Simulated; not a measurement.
# HClF2: one candidate of a structure search, part 3 of 3

Where does this trial cell of HClF2 go when cell and atoms are let free?

DFT PBE+D3(BJ), scalar-relativistic, plane waves, PAW.

## Step 6: Spin check on a coarse mesh

File input.yaml:

```yaml
crystal:
  lattice:
    - [2.9880698203, 0.0, 0.0]
    - [-1.4940349102, 2.5877443727, 0.0]
    - [0.0, 0.0, 5.9895335194]
  atoms:
    - { symbol: H, position: [0.0, 0.0, 0.5] }
    - { symbol: Cl, position: [0.6666666667, 0.3333333333, 0.0] }
    - { symbol: F, position: [0.6666666667, 0.3333333333, 0.3149393232], spin: 1.0 }
    - { symbol: F, position: [0.6666666667, 0.3333333333, 0.6850606768], spin: 1.0 }
basis:
  ecutwfc: 420
kpoints:
  mp_grid: { grid: [6, 6, 4] }
hamiltonian:
  xc: pbe
  dispersion: d3bj
scf:
  occupations: { method: gaussian, width: 0.1 }
  lower_state_search: "off"
output:
  forces: true
  stress: true
  eigenvalues: true
  populations: true
magnetization:
  spin_polarized: true
```

The run is started by

```sh
$ dft run input.yaml --threads 1 --pin off --max-ram 2560MiB --backend cpu --events-out ev --progress --plain --runs-dir out
```

The log of the run (excerpt; [...] marks lines left out):

```text
[...]
SCF converged after 26 iterations
Magnetization: -0.0608 μB (10.9696 up, 11.0304 down)
Absolute magnetization: 0.0732 μB (∫|ρ↑−ρ↓|, with the PAW one-centre terms)
Spin contamination: 0.0024 ħ² per cell (⟨S²⟩ above its minimum at these occupations)
[...]
--- Band table (eV; the first three rows and the last of 42) ---
  k-point 0 ↑: bands = ["-20.8686", "-20.1435", "-12.8469", "-3.8633", "-2.8437", "-0.8967", "-0.8967", "-0.3287", "-0.3287", "3.2890", "3.2890", "3.3549", "5.2169", "12.2799", "13.3088", "16.3933"]
[...]
--- Löwdin populations: 4 sites ---
  site symbol       q [e]    m [muB]
     0      H      0.6124    -0.0598
     1     Cl      6.5971    -0.0028
     2      F      7.3481     0.0017
     3      F      7.3481     0.0017
  spilling = 0.004287 (of n_electrons = 22.000000)
```

Wall time 6.7 s (1 thread of Arm Neoverse V2, shared host); peak memory 0.28 GiB.

By site:

| atom | Löwdin electrons |
| --- | --- |
| H1 | 0.61 |
| Cl2 | 6.60 |
| F3 | 7.35 |
| F4 | 7.35 |

The same cell is solved with trial moments on F. The largest site moment that stays is 0.05 μB and the cell's total 0.06 μB. The workflow keeps spin only above 0.25 μB on a site, so the next run goes without spin.

## Step 7: Full relaxation

The end of the coarse run is made exact in the group found at a tolerance of 0.06 Å and reduced to its primitive cell.

File input.yaml:

```yaml
crystal:
  lattice:
    - [2.9880698203, 0.0, 0.0]
    - [-1.4940349102, 2.5877443727, 0.0]
    - [0.0, 0.0, 5.9895335194]
  atoms:
    - { symbol: H, position: [0.0, 0.0, 0.5] }
    - { symbol: Cl, position: [0.6666666667, 0.3333333333, 0.0] }
    - { symbol: F, position: [0.6666666667, 0.3333333333, 0.3149393232] }
    - { symbol: F, position: [0.6666666667, 0.3333333333, 0.6850606768] }
basis:
  ecutwfc: 420
kpoints:
  mp_grid: { grid: [18, 18, 8] }
hamiltonian:
  xc: pbe
  dispersion: d3bj
scf:
  occupations: { method: gaussian, width: 0.1 }
output:
  forces: true
  stress: true
  eigenvalues: true
relax:
  adjacent_minimum: "off"
  f_tol: 0.01
  max_steps: 80
  cell: { stress_tol: 0.05 }
```

The run is started by

```sh
$ dft run input.yaml --threads 1 --pin off --max-ram 2560MiB --backend cpu --events-out ev --progress --plain --runs-dir out
```

The log of the run:

```text
Warning: RAYON_NUM_THREADS=1 ignored (pool sized by the plan → 1); use --threads N
Engine: dft, aarch64-unknown-linux-gnu
Pseudopotentials: kind: paw
Pseudopotential: H, paw, valence charge 1, recommended cutoff 420 eV (normal), H.paw
Pseudopotential: Cl, paw, valence charge 7, recommended cutoff 420 eV (normal), Cl.paw
Pseudopotential: F, paw, valence charge 7, recommended cutoff 420 eV (normal), F.paw
Functional definition: PBE
  parameter kappa = 0.804
  parameter beta = 0.06672455060314922
  exchange = pbe_x(kappa = kappa, mu = beta*pi^2/3)
  correlation = pbe_c(beta = beta)
Crystal: 4 atoms, lattice volume = 46.313 Å³
Basis set: ecut = 420 eV, 861 PW (Γ), exchange–correlation on 40×40×90 points (8 copies of the dense FFT grid, shifted against one another)
Bands: 15, of which v1, the nominal top of the filled ones, is band 11 counted from 1 (10 counted from 0)
Symmetry: 12 space group operations
Space group: P-6m2 (ITA 187), of the structure as read, at distance tolerance 3.6e-5 Å
k-points: 185 of 2592 (time reversal used)
Non-local potential: H, projectors of the file, l = 0: 2, l = 1: 1
Non-local potential: Cl, projectors of the file, l = 0: 2, l = 1: 2, l = 2: 2
Non-local potential: F, projectors of the file, l = 0: 2, l = 1: 2, l = 2: 1
PAW form: soft (Blöchl's): semilocal exchange-correlation on the pseudo side does not see the compensation charge
PAW one-centre angular grid: H, 110 points (default); XC on 64 Gauss nodes
PAW one-centre angular grid: Cl, 110 points (default); XC on 64 Gauss nodes
PAW one-centre angular grid: F, 110 points (default); XC on 64 Gauss nodes
Initial density: superposition of atomic densities (neutral atoms: chi_scale 0, normalization atom), corrected by the library's trained network
Initial wavefunctions: pseudopotential atomic-orbital guess
Functional: x = pbe(κ = 0.804, μ = 0.2195149727645171), c = pbe(β = 0.06672455060314922)
SCF iter   1: F=—  HF=-2706.702698 eV  |F-HF|=—  |Δ(HF+E_count)|=         —  Δρ=1.23e-2  dr2=1.48e-1  ethr=1.77e-3  ⟨swp⟩=5.4  Hψ=15219  notcnv=0
preconditioner: auto → LDOS  [metal: Δε(μ)=0.001 eV  Ē_g=14.581 eV  σ=0.100 eV  W_gap=0.01  n_scr=4 (ndim 8)  ℏωp=25.6 eV  f_vac=0.031  D(μ)=1.09/eV (n_scr^D=2)  β→1.0]
SCF iter   2: F=—  HF=-2706.685419 eV  |F-HF|=—  |Δ(HF+E_count)|=   1.73e-2  Δρ=5.21e-3  dr2=4.30e-3  ethr=6.73e-4  ⟨swp⟩=2.0  Hψ=4969  notcnv=0  defer=1
SCF iter   3: F=—  HF=-2706.684878 eV  |F-HF|=—  |Δ(HF+E_count)|=   5.40e-4  Δρ=2.39e-3  dr2=1.59e-3  ethr=1.95e-5  ⟨swp⟩=2.0  Hψ=4718  notcnv=0
SCF iter   4: F=—  HF=-2706.684521 eV  |F-HF|=—  |Δ(HF+E_count)|=   3.57e-4  Δρ=6.12e-4  dr2=1.02e-4  ethr=7.24e-6  ⟨swp⟩=2.3  Hψ=4621  notcnv=0
SCF iter   5: F=—  HF=-2706.684500 eV  |F-HF|=—  |Δ(HF+E_count)|=   2.08e-5  Δρ=1.57e-4  dr2=5.94e-6  ethr=4.61e-7  ⟨swp⟩=1.0  Hψ=2780  notcnv=0
SCF iter   6: F=—  HF=-2706.684683 eV  |F-HF|=—  |Δ(HF+E_count)|=   1.83e-4  Δρ=2.56e-5  dr2=1.69e-7  ethr=2.70e-8  ⟨swp⟩=2.1  Hψ=4370  notcnv=0
SCF iter   7: F=-2706.684683 eV  HF=-2706.684683 eV  |F-HF|=1.41e-9  |Δ(HF+E_count)|=   8.26e-9  Δρ=4.62e-6  dr2=5.61e-9  ethr=4.55e-10  ⟨swp⟩=4.5  Hψ=10403  notcnv=0
SCF 1 converged in 7 iterations: F = -2706.684683 eV  dr2 = 5.61e-9
relax step   1: F+E_penalty+E_count = -2706.68468258 eV  Δ(F+E_penalty+E_count) = +0.000e0 eV  max|allowed force component| = 1.270e-2 eV/Å  Δτ_max = 0.0000 Å  P = -0.039 GPa  Ω = 46.313 Å³  (7 SCF iters, dr2 threshold 1.00e-7 eV, accepted)
Crystal: 4 atoms, lattice volume = 46.162 Å³
Initial density: handed on by an earlier stage of this run
Initial wavefunctions: those handed on with the density
iter 1 solved again at ethr=3.52e-7 eV; its pass at ethr=3.10e-3 eV (dr2=7.75e-5 eV) is discarded
SCF iter   1: F=—  HF=-2706.685104 eV  |F-HF|=—  |Δ(HF+E_count)|=         —  Δρ=6.41e-4  dr2=7.79e-5  ethr=3.52e-7  ⟨swp⟩=2.0  Hψ=16864  notcnv=0
preconditioner: auto → LDOS  [metal: Δε(μ)=0.021 eV  Ē_g=14.662 eV  σ=0.100 eV  W_gap=0.12  n_scr=4 (ndim 8)  ℏωp=25.6 eV  f_vac=0.021  D(μ)=1.15/eV (n_scr^D=4)  β→1.0]
SCF iter   2: F=—  HF=-2706.685275 eV  |F-HF|=—  |Δ(HF+E_count)|=   1.72e-4  Δρ=1.17e-4  dr2=2.12e-6  ethr=3.52e-7  ⟨swp⟩=2.9  Hψ=5124  notcnv=0
SCF iter   3: F=—  HF=-2706.685275 eV  |F-HF|=—  |Δ(HF+E_count)|=   5.35e-7  Δρ=2.74e-5  dr2=2.16e-7  ethr=4.82e-10  ⟨swp⟩=6.6  Hψ=14671  notcnv=0
SCF iter   4: F=-2706.685275 eV  HF=-2706.685275 eV  |F-HF|=8.20e-9  |Δ(HF+E_count)|=   5.83e-8  Δρ=5.65e-6  dr2=1.16e-8  ethr=4.82e-10  ⟨swp⟩=4.8  Hψ=11212  notcnv=0
SCF 2 converged in 4 iterations: F = -2706.685275 eV  dr2 = 1.16e-8
relax step   2: F+E_penalty+E_count = -2706.68527475 eV  Δ(F+E_penalty+E_count) = -5.922e-4 eV  max|allowed force component| = 1.316e-2 eV/Å  Δτ_max = 0.0016 Å  P = +0.077 GPa  Ω = 46.162 Å³  energy of the carried Pulay correction = +5.319e-4 eV  (4 SCF iters, dr2 threshold 1.06e-7 eV, accepted)
Crystal: 4 atoms, lattice volume = 46.226 Å³
iter 1 solved again at ethr=3.10e-8 eV; its pass at ethr=3.10e-3 eV (dr2=6.82e-6 eV) is discarded
SCF iter   1: F=—  HF=-2706.684902 eV  |F-HF|=—  |Δ(HF+E_count)|=         —  Δρ=2.23e-4  dr2=6.97e-6  ethr=3.10e-8  ⟨swp⟩=2.0  Hψ=16839  notcnv=0
preconditioner: auto → LDOS  [metal: Δε(μ)=0.021 eV  Ē_g=14.656 eV  σ=0.100 eV  W_gap=0.12  n_scr=4 (ndim 8)  ℏωp=25.6 eV  f_vac=0.021  D(μ)=1.15/eV (n_scr^D=4)  β→1.0]
SCF iter   2: F=—  HF=-2706.685082 eV  |F-HF|=—  |Δ(HF+E_count)|=   1.80e-4  Δρ=4.90e-5  dr2=4.51e-7  ethr=3.10e-8  ⟨swp⟩=2.1  Hψ=4634  notcnv=0
SCF iter   3: F=—  HF=-2706.685082 eV  |F-HF|=—  |Δ(HF+E_count)|=   8.64e-8  Δρ=1.80e-5  dr2=9.09e-8  ethr=1.33e-10  ⟨swp⟩=6.0  Hψ=14457  notcnv=0
SCF iter   4: F=-2706.685082 eV  HF=-2706.685082 eV  |F-HF|=2.07e-10  |Δ(HF+E_count)|=   2.14e-8  Δρ=1.97e-6  dr2=9.37e-10  ethr=1.33e-10  ⟨swp⟩=4.0  Hψ=8706  notcnv=0
SCF 3 converged in 4 iterations: F = -2706.685082 eV  dr2 = 9.37e-10
relax step   3: F+E_penalty+E_count = -2706.68508164 eV  Δ(F+E_penalty+E_count) = +1.931e-4 eV  max|allowed force component| = 3.132e-3 eV/Å  Δτ_max = 0.0006 Å  P = +0.017 GPa  Ω = 46.226 Å³  energy of the carried Pulay correction = +3.058e-4 eV  (4 SCF iters, dr2 threshold 2.93e-8 eV, accepted)
Initial wavefunctions: pseudopotential atomic-orbital guess (no wavefunctions were taken with the density)
iter 1 solved again at ethr=1.06e-7 eV; its pass at ethr=3.10e-3 eV (dr2=2.33e-5 eV) is discarded
SCF iter   1: F=—  HF=-2706.684541 eV  |F-HF|=—  |Δ(HF+E_count)|=         —  Δρ=2.68e-5  dr2=5.66e-8  ethr=1.06e-7  ⟨swp⟩=3.3  Hψ=23258  notcnv=0
SCF iter   2: F=—  HF=-2706.684721 eV  |F-HF|=—  |Δ(HF+E_count)|=   1.80e-4  Δρ=1.80e-5  dr2=7.72e-8  ethr=2.57e-10  ⟨swp⟩=2.1  Hψ=4831  notcnv=0
SCF iter   3: F=—  HF=-2706.684721 eV  |F-HF|=—  |Δ(HF+E_count)|=   2.22e-9  Δρ=3.75e-6  dr2=1.68e-9  ethr=2.57e-10  ⟨swp⟩=2.2  Hψ=4453  notcnv=0
SCF iter   4: F=—  HF=-2706.684721 eV  |F-HF|=—  |Δ(HF+E_count)|=   6.54e-9  Δρ=6.88e-7  dr2=1.89e-10  ethr=7.65e-12  ⟨swp⟩=2.0  Hψ=4325  notcnv=0
SCF iter   5: F=-2706.684721 eV  HF=-2706.684721 eV  |F-HF|=9.09e-13  |Δ(HF+E_count)|=  4.23e-11  Δρ=1.14e-7  dr2=2.80e-12  ethr=1.00e-12  ⟨swp⟩=4.0  Hψ=9183  notcnv=0
SCF 4 converged in 5 iterations: F = -2706.684721 eV  dr2 = 2.80e-12
relax step   4: F+E_penalty+E_count = -2706.68472098 eV  Δ(F+E_penalty+E_count) = +3.607e-4 eV  max|allowed force component| = 3.163e-3 eV/Å  Δτ_max = 0.0000 Å  P = +0.000 GPa  Ω = 46.226 Å³  stress off target by 5.97e-2 GPa  SCF on the basis re-selected at this cell (its energy is not comparable with the rows above)  (5 SCF iters)
basis re-selected at this cell: Δ(F+E_penalty+E_count) = +3.607e-4 eV, ΔP = -0.016 GPa vs the last step (what re-selecting the basis moved, of the pressure what is left beyond the Pulay correction that the steps carried, after the strain that the cell walked since its last selection, with what the two solves' SCF thresholds leave and, on support functions, any second-order correction that the steps lacked; it is no measure of the basis error at this ecutwfc). This SCF's stress stands 5.97e-2 GPa from its target on what of the cell is left free (relax.cell.stress_tol is 5.00e-2 GPa) and its largest allowed force component is 3.16e-3 eV/Å (relax.f_tol is 1.00e-2 eV/Å): not within both, so this SCF does not close the relaxation
Crystal: 4 atoms, lattice volume = 46.241 Å³
iter 1 solved again at ethr=8.86e-9 eV; its pass at ethr=3.10e-3 eV (dr2=1.95e-6 eV) is discarded
SCF iter   1: F=—  HF=-2706.684476 eV  |F-HF|=—  |Δ(HF+E_count)|=         —  Δρ=6.70e-5  dr2=1.64e-6  ethr=8.86e-9  ⟨swp⟩=2.0  Hψ=16838  notcnv=0
preconditioner: auto → LDOS  [metal: Δε(μ)=0.021 eV  Ē_g=14.657 eV  σ=0.100 eV  W_gap=0.12  n_scr=4 (ndim 8)  ℏωp=25.6 eV  f_vac=0.021  D(μ)=1.15/eV (n_scr^D=4)  β→1.0]
SCF iter   2: F=—  HF=-2706.684657 eV  |F-HF|=—  |Δ(HF+E_count)|=   1.81e-4  Δρ=2.38e-5  dr2=1.29e-7  ethr=7.44e-9  ⟨swp⟩=2.0  Hψ=4808  notcnv=0
SCF iter   3: F=—  HF=-2706.684657 eV  |F-HF|=—  |Δ(HF+E_count)|=   3.00e-9  Δρ=8.77e-6  dr2=1.72e-8  ethr=5.87e-10  ⟨swp⟩=2.1  Hψ=4745  notcnv=0
SCF iter   4: F=-2706.684657 eV  HF=-2706.684657 eV  |F-HF|=4.67e-10  |Δ(HF+E_count)|=   3.20e-9  Δρ=1.87e-6  dr2=1.30e-9  ethr=4.05e-11  ⟨swp⟩=4.0  Hψ=9078  notcnv=0
SCF 5 converged in 4 iterations: F = -2706.684657 eV  dr2 = 1.30e-9
relax step   5: F+E_penalty+E_count = -2706.68465716 eV  Δ(F+E_penalty+E_count) = +6.382e-5 eV  max|allowed force component| = 2.793e-3 eV/Å  Δτ_max = 0.0001 Å  P = +0.006 GPa  Ω = 46.241 Å³  energy of the carried Pulay correction = -6.805e-5 eV  (4 SCF iters, dr2 threshold 8.91e-9 eV, accepted)
iter 1 solved again at ethr=1.06e-7 eV; its pass at ethr=3.10e-3 eV (dr2=2.34e-5 eV) is discarded
SCF iter   1: F=—  HF=-2706.684576 eV  |F-HF|=—  |Δ(HF+E_count)|=         —  Δρ=8.94e-6  dr2=1.07e-8  ethr=1.06e-7  ⟨swp⟩=3.3  Hψ=23281  notcnv=0
SCF iter   2: F=—  HF=-2706.684757 eV  |F-HF|=—  |Δ(HF+E_count)|=   1.81e-4  Δρ=6.86e-6  dr2=8.53e-9  ethr=4.85e-11  ⟨swp⟩=3.0  Hψ=5768  notcnv=0
SCF iter   3: F=—  HF=-2706.684757 eV  |F-HF|=—  |Δ(HF+E_count)|=   1.73e-8  Δρ=3.35e-6  dr2=1.31e-9  ethr=3.88e-11  ⟨swp⟩=2.4  Hψ=4188  notcnv=0
SCF iter   4: F=—  HF=-2706.684757 eV  |F-HF|=—  |Δ(HF+E_count)|=   5.76e-9  Δρ=5.39e-7  dr2=6.32e-11  ethr=5.93e-12  ⟨swp⟩=2.0  Hψ=4317  notcnv=0
SCF iter   5: F=-2706.684757 eV  HF=-2706.684757 eV  |F-HF|=2.96e-11  |Δ(HF+E_count)|=  5.00e-12  Δρ=3.83e-7  dr2=3.59e-11  ethr=1.00e-12  ⟨swp⟩=4.0  Hψ=9274  notcnv=0
SCF 6 converged in 5 iterations: F = -2706.684757 eV  dr2 = 3.59e-11
relax step   6: F+E_penalty+E_count = -2706.68475676 eV  Δ(F+E_penalty+E_count) = -9.961e-5 eV  max|allowed force component| = 2.796e-3 eV/Å  Δτ_max = 0.0000 Å  P = +0.008 GPa  Ω = 46.241 Å³  stress off target by 1.97e-2 GPa  SCF on the basis re-selected at this cell (its energy is not comparable with the rows above)  (5 SCF iters)
basis re-selected at this cell: Δ(F+E_penalty+E_count) = -9.961e-5 eV, ΔP = +0.002 GPa vs the last step (what re-selecting the basis moved, of the pressure what is left beyond the Pulay correction that the steps carried, after the strain that the cell walked since its last selection, with what the two solves' SCF thresholds leave and, on support functions, any second-order correction that the steps lacked; it is no measure of the basis error at this ecutwfc). This SCF's stress stands 1.97e-2 GPa from its target on what of the cell is left free (relax.cell.stress_tol is 5.00e-2 GPa) and its largest allowed force component is 2.80e-3 eV/Å (relax.f_tol is 1.00e-2 eV/Å): within both
SCF converged after 5 iterations
Free energy (F): -2706.684757 eV
Harris-Foulkes:  -2706.684757 eV  (|F-HF|=2.96e-11)
Internal energy: -2706.678995 eV  (E = F + TS)
E sigma→0 (E₀):  -2706.681876 eV
Entropy (-TS):   -0.005762 eV (-1.440 meV/atom)
Fermi energy:    3.092726 eV
--- Per-component energies (eV) ---
  E_band       = -122.993495
  E_kinetic    = 576.744631
  E_local      = -1432.190179  (includes V_loc(G=0)·N_el)
  E_nonlocal   = 176.311227
  E_hartree    = 507.472477
  E_xc         = -271.578653
  E_vxc        = -332.849736  (∫ρ·V_xc dr)
  E_paw        = -1057.734977  (= ΣΔE_a)
  E_vpaw       = -125.958206  (= ΣTr[D̂ρ^β])
  E_aug_tail   = 0.003674  (compensation charges beyond the density's cutoff)
  E_ewald      = -1205.325475
  E_disp       = -0.381720  (pairwise vdW)
  E_smearing   = -0.005762  (= −TS)
  E_closure    = -0.000000  (closes the sum)
  Σ components = -2706.684757   (vs F -2706.684757, Δ=0.00e0)
--- Forces (eV/Å), atoms counted from 1 ---
  atom   1  H      0.00000000     0.00000000     0.00000000
  atom   2  Cl    -0.00000000     0.00000000     0.00000000
  atom   3  F      0.00000000     0.00000000     0.00279611
  atom   4  F      0.00000000     0.00000000    -0.00279611
  max |Σ_I F_I| component: 1.42e-17 eV/Å
--- Stress (GPa, compression-positive) ---
        0.002585       0.000000      -0.000000
        0.000000       0.002585       0.000000
       -0.000000       0.000000       0.019656
  P = ⅓ Tr σ = 0.0083 GPa (0.083 kbar)
--- Band table (eV; the first three rows and the last of 185) ---
  k-point 0: bands = ["-20.8530", "-20.1293", "-12.8560", "-3.8645", "-2.8640", "-0.8719", "-0.8719", "-0.3057", "-0.3057", "3.2195", "3.2974", "3.2974", "5.2177", "12.2894", "13.3205"]
  k-point 1: bands = ["-20.8337", "-20.1555", "-12.8235", "-4.3347", "-2.2989", "-0.8541", "-0.8541", "-0.3298", "-0.3298", "3.0417", "3.3055", "3.3055", "5.2710", "12.0842", "13.6245"]
  k-point 2: bands = ["-20.7800", "-20.2258", "-12.7436", "-4.9521", "-1.3975", "-0.8020", "-0.8020", "-0.3960", "-0.3960", "2.5782", "3.3252", "3.3252", "5.3830", "11.7562", "14.2567"]
  k-point 184: bands = ["-20.3306", "-20.0447", "-11.2358", "-4.7198", "-2.6671", "-2.2653", "-2.2131", "-1.8303", "0.2502", "0.6085", "0.6372", "4.4296", "5.0713", "14.0943", "14.1358"]
--- Relaxed structure (4 steps of the walk, 4 accepted, 2 SCFs on fresh bases) ---
  F+E_penalty+E_count = -2706.68475676 eV   max|allowed force component| = 2.796e-3 eV/Å   (the final SCF, on the basis selected at the relaxed cell)
  cell:  # Å, volume = 46.2413 Å³
    - [2.985103964371333, 2.883879548101644e-11, 0.0]
    - [-1.4925519822106417, 2.5851758660687927, 0.0]
    - [0.0, 0.0, 5.992120288221084]
  atoms:
    - { symbol: H, position: [-3.469446951953615e-17, -2.6296849651851095e-33, 0.5] }
    - { symbol: Cl, position: [0.6666666666666667, 0.3333333333333334, 0.0] }
    - { symbol: F, position: [0.6666666666666667, 0.3333333333333334, 0.31477882018029985] }
    - { symbol: F, position: [0.6666666666666667, 0.3333333333333334, 0.6852211798197003] }
```

Run time: 64 s. Hardware: 1 thread of Arm Neoverse V2, shared host; peak memory 0.43 GiB.

The steps of the relaxation:

| step | E - E(step 1) (eV/cell) | largest force component (eV/Å) | pressure (GPa) | volume (Å³) |
| --- | --- | --- | --- | --- |
| 1 | 0.0000 | 0.0127 | -0.04 | 46.31 |
| 2 | -0.0006 | 0.0132 | 0.08 | 46.16 |
| 3 | -0.0004 | 0.0031 | 0.02 | 46.23 |
| 4 | 0.0000 | 0.0032 | 0.00 | 46.23 |
| 5 | 0.0000 | 0.0028 | 0.01 | 46.24 |
| 6 | -0.0001 | 0.0028 | 0.01 | 46.24 |

Step 1 is the start. Steps 4, 6 each repeat the geometry before them on a plane-wave basis chosen anew, so the energy can jump there without any move.

|  | before | after | change |
| --- | --- | --- | --- |
| a (Å) | 2.988 | 2.985 | -0.1 % |
| b (Å) | 2.988 | 2.985 | -0.1 % |
| c (Å) | 5.990 | 5.992 | 0.0 % |
| volume (Å³/atom) | 11.58 | 11.56 | -0.2 % |
| shortest distance (Å) | 1.886 | 1.886 | 0.0 % |
| space group (0.01 Å) | P-6m2 | P-6m2 | same |

Forces and stress were held to the start's 12 operations: a distortion of lower symmetry was not tested.

## Step 8: A run with other settings

File input.yaml:

```yaml
crystal:
  lattice:
    - [2.9851039644, 0.0, 0.0]
    - [-1.4925519822, 2.5851758661, 0.0]
    - [0.0, 0.0, 5.9921202882]
  atoms:
    - { symbol: H, position: [0.0, 0.0, 0.5] }
    - { symbol: Cl, position: [0.6666666667, 0.3333333333, 0.0] }
    - { symbol: F, position: [0.6666666667, 0.3333333333, 0.3147788202] }
    - { symbol: F, position: [0.6666666667, 0.3333333333, 0.6852211798] }
basis:
  ecutwfc: 420
kpoints:
  mp_grid: { grid: [1, 1, 1] }
hamiltonian:
  xc: pbe
  dispersion: d3bj
scf:
  occupations: { method: gaussian, width: 0.1 }
  max_iter: 50
output:
  forces: true
  eigenvalues: true
  stress: true
```

The run is started by

```sh
$ dft run input.yaml --threads 1 --pin off --max-ram 2560MiB --backend cpu --events-out ev --progress --plain --runs-dir out
```

The log of the run (excerpt; [...] marks lines left out):

```text
Warning: RAYON_NUM_THREADS=1 ignored (pool sized by the plan → 1); use --threads N
[...]
Pseudopotentials: kind: paw
Pseudopotential: H, paw, valence charge 1, recommended cutoff 420 eV (normal), H.paw
Pseudopotential: Cl, paw, valence charge 7, recommended cutoff 420 eV (normal), Cl.paw
Pseudopotential: F, paw, valence charge 7, recommended cutoff 420 eV (normal), F.paw
Functional definition: PBE
[...]
Crystal: 4 atoms, lattice volume = 46.241 Å³
[...]
  atom   3  F     -0.00000000     0.00000000    -1.42363342
  atom   4  F     -0.00000000     0.00000000     1.42363342
[...]
--- Stress (GPa, compression-positive) ---
       84.045714       0.000000       0.000000
        0.000000      84.045714       0.000000
        0.000000       0.000000      -1.924429
  P = ⅓ Tr σ = 55.3890 GPa (553.890 kbar)
--- Band table (eV) ---
  k-point 0: bands = ["-19.8483", "-19.0680", "-12.3341", "-3.2199", "-2.1177", "0.2158", "0.2158", "0.8933", "0.8933", "3.7926", "3.7926", "3.9378", "5.9787", "12.5859", "13.8545"]
```

It took 0.46 s on 1 thread of Arm Neoverse V2, shared host; peak memory 0.24 GiB.

## Step 9: Checking the result

The run converged and reported no error. It gives a pressure of 55 GPa, far from the sound run.

The suspect setting: kpoints.mp_grid.grid is [1, 1, 1]. Band dispersion is ignored when only one k-point is used.

To undo it: set kpoints.mp_grid.grid to [18, 18, 8].

| run | ending | energy change | pressure (GPa) | gap (eV) | force (eV/Å) | cycles | time |
| --- | --- | --- | --- | --- | --- | --- | --- |
| step 7 | converged | 0 | 0.0 | 0.00 | 0.00 | - | 64 s |
| altered | converged | +2.64 eV/atom | 55.4 | 0.15 | 1.42 | 14 | 0.46 s |

Changing the k-point mesh moves the energy by +2.64 eV/atom, and the pressure goes from 0.0 to 55.4 GPa, the mesh shows a spacing of 0.15 eV at the Fermi level, which on a coarse mesh need not be a gap and the largest force goes from 0.00 to 1.42 eV/Å. The energy is not variational in the mesh, so the sign tells nothing. A gap read on a mesh depends on which points the mesh holds, and a coarse mesh shifts the density too.

## Step 10: What came out

What follows sums up all 3 parts. Changes of volume or cell count from the first structure of part 1.

```
                                                              quantity                                                                       value
                                symmetry at the end (tolerance 0.05 Å)                                                 space group P-6m2 (No. 187)
                                                     conventional cell  a = 2.985 Å, b = 2.985 Å, c = 5.992 Å, α = 90.00°, β = 90.00°, γ = 120.00°
                                                                volume                                                               11.56 Å³/atom
energy over the elements (uncorrected; H, N, O, F and Cl as molecules)                                                               -0.04 eV/atom
                                                       gap on the mesh                                                                none (metal)
```

In words: The space group P-6m2 (No. 187) is kept, and the volume per atom shrinks by 15.6 % from the first guess. The formation energy of this structure is too near zero to say whether it is bound against the elements. No finished test with a distortion of lower symmetry is shown, so the end may be a saddle point. Some metallic runs here have no spin polarisation while others do, so their energies compare only roughly. Other magnetic orders were not searched.
